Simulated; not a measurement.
# Na2MgInC6N6: what a guessed cell relaxes into, part 3 of 4

Where does this trial cell of Na2MgInC6N6 go when cell and atoms are let free?

DFT PBE, scalar-relativistic, plane waves, PAW. The steps go on from the part before.

## 5. Spin check on a coarse mesh

input.yaml reads:

```yaml
crystal:
  lattice:
    - [0.0, 5.6694723497, 5.6694723497]
    - [5.6694723497, 0.0, 5.6694723497]
    - [5.6694723497, 5.6694723497, 0.0]
  atoms:
    - { symbol: Na, position: [0.25, 0.25, 0.25] }
    - { symbol: Na, position: [0.75, 0.75, 0.75] }
    - { symbol: Mg, position: [0.5, 0.5, 0.5] }
    - { symbol: In, position: [0.0, 0.0, 0.0] }
    - { symbol: C, position: [0.7940022887, 0.2059977113, 0.2059977113], spin: 1.0 }
    - { symbol: C, position: [0.2059977113, 0.7940022887, 0.2059977113], spin: 1.0 }
    - { symbol: C, position: [0.2059977113, 0.2059977113, 0.7940022887], spin: 1.0 }
    - { symbol: C, position: [0.2059977113, 0.7940022887, 0.7940022887], spin: 1.0 }
    - { symbol: C, position: [0.7940022887, 0.2059977113, 0.7940022887], spin: 1.0 }
    - { symbol: C, position: [0.7940022887, 0.7940022887, 0.2059977113], spin: 1.0 }
    - { symbol: "N", position: [0.691118604, 0.308881396, 0.308881396], spin: 1.0 }
    - { symbol: "N", position: [0.308881396, 0.691118604, 0.308881396], spin: 1.0 }
    - { symbol: "N", position: [0.308881396, 0.308881396, 0.691118604], spin: 1.0 }
    - { symbol: "N", position: [0.308881396, 0.691118604, 0.691118604], spin: 1.0 }
    - { symbol: "N", position: [0.691118604, 0.308881396, 0.691118604], spin: 1.0 }
    - { symbol: "N", position: [0.691118604, 0.691118604, 0.308881396], spin: 1.0 }
basis:
  ecutwfc: 420
kpoints:
  mp_grid: { grid: [4, 4, 4] }
hamiltonian:
  xc: pbe
scf:
  occupations: { method: gaussian, width: 0.1 }
  lower_state_search: "off"
output:
  forces: true
  stress: true
  eigenvalues: true
  populations: true
magnetization:
  spin_polarized: true
```

On the command line:

```
dft run input.yaml --threads 1 --pin off --max-ram 2560MiB --backend cpu --events-out ev --progress --plain --runs-dir out
```

Log:

```text
[... 63 lines left out ...]
SCF 1 converged in 21 iterations: F = -14301.123440 eV  dr2 = 6.07e-9
SCF converged after 21 iterations
Magnetization: 0.0003 μB (47.5001 up, 47.4999 down)
Absolute magnetization: 0.0003 μB (∫|ρ↑−ρ↓|, with the PAW one-centre terms)
Spin contamination: 0.0000 ħ² per cell (⟨S²⟩ above its minimum at these occupations)
Per-site moments (μB) at R_I (Å): [(6.672567661612613e-5, 1.6664386856911508), (6.672567661609972e-5, 1.6664386856911504), (7.894134102087282e-8, 0.8939218537352928), (4.500924841215733e-6, 0.9635161208613876), (3.8635067505284786e-8, 0.4812193696545699), (3.863506749679181e-8, 0.4812193696545699), (3.8635067487732423e-8, 0.4812193696545699), (3.863506750497188e-8, 0.4812193696545699), (3.863506752220017e-8, 0.4812193696545699), (3.8635067500902317e-8, 0.4812193696545699), (2.034907521240887e-6, 0.4812193696545699), (2.0349075212675627e-6, 0.4812193696545699), (2.034907521217088e-6, 0.4812193696545699), (2.0349075212719004e-6, 0.4812193696545699), (2.0349075212654164e-6, 0.4812193696545699), (2.0349075212538455e-6, 0.4812193696545699)]
Free energy (F): -14301.123440 eV
Harris-Foulkes:  -14301.123440 eV  (|F-HF|=4.55e-9)
Internal energy: -14301.102611 eV  (E = F + TS)
E sigma→0 (E₀):  -14301.113025 eV
Entropy (-TS):   -0.020829 eV (-1.302 meV/atom)
Fermi energy:    3.343621 eV
--- Per-component energies (eV) ---
  E_band       = -1377.232616
  E_kinetic    = 1840.622502
  E_local      = -10419.111871  (includes V_loc(G=0)·N_el)
  E_nonlocal   = 1149.991879
  E_hartree    = 3822.742694
  E_xc         = -949.015633
  E_vxc        = -1021.185864  (∫ρ·V_xc dr)
  E_paw        = -6337.417070  (= ΣΔE_a)
  E_vpaw       = -573.035012  (= ΣTr[D̂ρ^β])
  E_aug_tail   = 0.000587  (compensation charges beyond the density's cutoff)
  E_ewald      = -3408.915699
  E_smearing   = -0.020829  (= −TS)
  E_closure    = 0.000000  (closes the sum)
  Σ components = -14301.123440   (vs F -14301.123440, Δ=0.00e0)
--- Forces (eV/Å), atoms counted from 1 ---
  atom   1  Na    -0.00000000    -0.00000000    -0.00000000
  atom   2  Na    -0.00000000    -0.00000000    -0.00000000
  atom   3  Mg     0.00000000    -0.00000000    -0.00000000
  atom   4  In     0.00000000    -0.00000000     0.00000000
  atom   5  C      0.01719055     0.00000000     0.00000000
  atom   6  C     -0.00000000     0.01719055     0.00000000
  atom   7  C      0.00000000     0.00000000     0.01719055
  atom   8  C     -0.01719055     0.00000000    -0.00000000
  atom   9  C      0.00000000    -0.01719055    -0.00000000
  atom  10  C      0.00000000    -0.00000000    -0.01719055
  atom  11  N     -0.01077186    -0.00000000    -0.00000000
  atom  12  N      0.00000000    -0.01077186    -0.00000000
  atom  13  N     -0.00000000     0.00000000    -0.01077186
  atom  14  N      0.01077186     0.00000000     0.00000000
  atom  15  N     -0.00000000     0.01077186    -0.00000000
  atom  16  N     -0.00000000    -0.00000000     0.01077186
  max |Σ_I F_I| component: 1.47e-17 eV/Å
--- Stress (GPa, compression-positive) ---
       -0.000444      -0.000000       0.000000
       -0.000000      -0.000444      -0.000000
        0.000000      -0.000000      -0.000444
  P = ⅓ Tr σ = -0.0004 GPa (-0.004 kbar)
--- Band table (eV; the first three rows and the last of 16) ---
  k-point 0 ↑: bands = ["-73.1715", "-51.7647", "-51.7647", "-39.9274", "-39.9274", "-39.9274", "-23.6737", "-23.6737", "-23.6737", "-23.6736", "-23.6736", "-23.6736", "-16.8143", "-16.6817", "-16.6817", "-16.6817", "-16.6351", "-16.6351", "-13.1073", "-13.1073", "-12.9005", "-12.9005", "-12.9005", "-7.7110", "-5.7835", "-5.7835", "-5.7835", "-5.6592", "-4.6692", "-4.6692", "-3.3796", "-3.3796", "-3.3796", "-3.2625", "-3.2625", "-3.2625", "-2.8189", "-2.8189", "-2.8189", "-2.7276", "-2.7276", "-2.7276", "-2.3806", "-2.3806", "-2.3806", "-1.3546", "-1.3546", "2.5890", "3.8504", "3.8504", "3.8504", "3.9007", "4.7423", "4.7423", "4.7423", "5.4488", "5.7117", "5.7117", "5.7117", "6.6126", "6.6126", "6.6126", "6.8392", "6.8392", "6.8392", "7.4917", "7.4917", "7.7172", "7.7172", "7.7172"]
  k-point 1 ↑: bands = ["-73.1715", "-51.7647", "-51.7647", "-39.9274", "-39.9274", "-39.9274", "-23.6737", "-23.6737", "-23.6737", "-23.6736", "-23.6736", "-23.6736", "-16.8029", "-16.6938", "-16.6799", "-16.6799", "-16.6370", "-16.6370", "-13.1077", "-13.1077", "-12.9005", "-12.9005", "-12.9005", "-7.6051", "-6.3874", "-5.6646", "-5.6646", "-5.0089", "-4.9046", "-4.9046", "-3.6687", "-3.3683", "-3.3683", "-3.1069", "-3.0821", "-3.0821", "-2.8645", "-2.8585", "-2.8585", "-2.7418", "-2.7418", "-2.6841", "-2.4309", "-2.3597", "-2.3597", "-1.4103", "-1.4103", "2.8601", "3.6862", "4.0398", "4.0398", "4.2221", "4.5201", "4.7984", "4.7984", "5.4446", "5.5475", "5.5475", "5.8454", "6.3503", "6.4541", "6.4541", "6.6074", "6.6074", "6.6971", "6.9986", "6.9986", "7.3081", "8.6293", "8.6293"]
  k-point 2 ↑: bands = ["-73.1715", "-51.7647", "-51.7647", "-39.9274", "-39.9274", "-39.9274", "-23.6737", "-23.6737", "-23.6737", "-23.6737", "-23.6737", "-23.6737", "-16.7882", "-16.7091", "-16.6779", "-16.6779", "-16.6391", "-16.6391", "-13.1081", "-13.1081", "-12.9005", "-12.9004", "-12.9004", "-7.4463", "-6.7405", "-5.3785", "-5.3785", "-5.2872", "-5.2872", "-4.5383", "-4.0013", "-3.2865", "-3.2865", "-3.0080", "-3.0080", "-2.9737", "-2.9673", "-2.9466", "-2.9466", "-2.6983", "-2.6983", "-2.6051", "-2.5166", "-2.3175", "-2.3175", "-1.4798", "-1.4798", "3.3750", "3.5151", "4.1300", "4.3806", "4.3806", "4.5005", "4.6648", "4.6648", "5.3407", "5.5129", "5.5129", "6.0531", "6.0577", "6.0577", "6.3245", "6.4807", "6.6270", "6.6270", "6.7567", "6.7567", "6.8322", "9.4649", "9.7758"]
  k-point 7 ↓: bands = ["-73.1715", "-51.7647", "-51.7647", "-39.9274", "-39.9274", "-39.9274", "-23.6737", "-23.6737", "-23.6736", "-23.6736", "-23.6736", "-23.6736", "-16.7851", "-16.6939", "-16.6826", "-16.6826", "-16.6499", "-16.6375", "-13.1091", "-13.1078", "-12.9004", "-12.9004", "-12.9004", "-7.4043", "-6.6180", "-5.7160", "-5.7160", "-5.1841", "-5.1636", "-3.9366", "-3.7836", "-3.7836", "-3.3766", "-3.1771", "-3.1771", "-3.0402", "-2.8186", "-2.8186", "-2.8151", "-2.7452", "-2.5792", "-2.5792", "-2.5305", "-2.3109", "-2.3109", "-1.6074", "-1.4337", "3.5889", "3.5889", "4.4129", "4.4129", "4.4991", "4.7212", "4.8181", "4.8657", "4.8657", "5.3567", "5.3626", "5.3626", "5.6126", "5.7670", "6.3692", "6.3692", "6.3838", "6.7596", "6.7596", "7.2915", "7.5645", "8.9437", "8.9437"]
--- Löwdin populations: 16 sites ---
  site symbol       q [e]    m [muB]
     0     Na      8.4807     0.0001
     1     Na      8.4807     0.0001
     2     Mg      8.4677    -0.0000
     3     In     12.4689     0.0000
     4      C      4.0795     0.0000
     5      C      4.0795     0.0000
     6      C      4.0795     0.0000
     7      C      4.0795     0.0000
     8      C      4.0795     0.0000
     9      C      4.0795     0.0000
    10      N      5.3276     0.0000
    11      N      5.3276     0.0000
    12      N      5.3276     0.0000
    13      N      5.3276     0.0000
    14      N      5.3276     0.0000
    15      N      5.3276     0.0000
  spilling = 0.006942 (of n_electrons = 95.000000)
```

It took 2.5 min on 1 thread of Arm Neoverse N1, shared host; peak memory 0.83 GiB.

Site by site:

```tsv
atom	Löwdin electrons
Na1	8.48
Na2	8.48
Mg3	8.47
In4	12.47
C5	4.08
C6	4.08
C7	4.08
C8	4.08
C9	4.08
C10	4.08
N11	5.33
N12	5.33
N13	5.33
N14	5.33
N15	5.33
N16	5.33
```

The Löwdin counts miss 0.66 of the 95 electrons, which the atomic orbitals do not span, so they are no charges.

The same cell is solved with trial moments on C and N. The largest site moment that stays is 0.00 μB and the cell's total 0.00 μB. The workflow keeps spin only above 0.25 μB on a site, so the next run goes without spin.

[end of part 3 of 4]
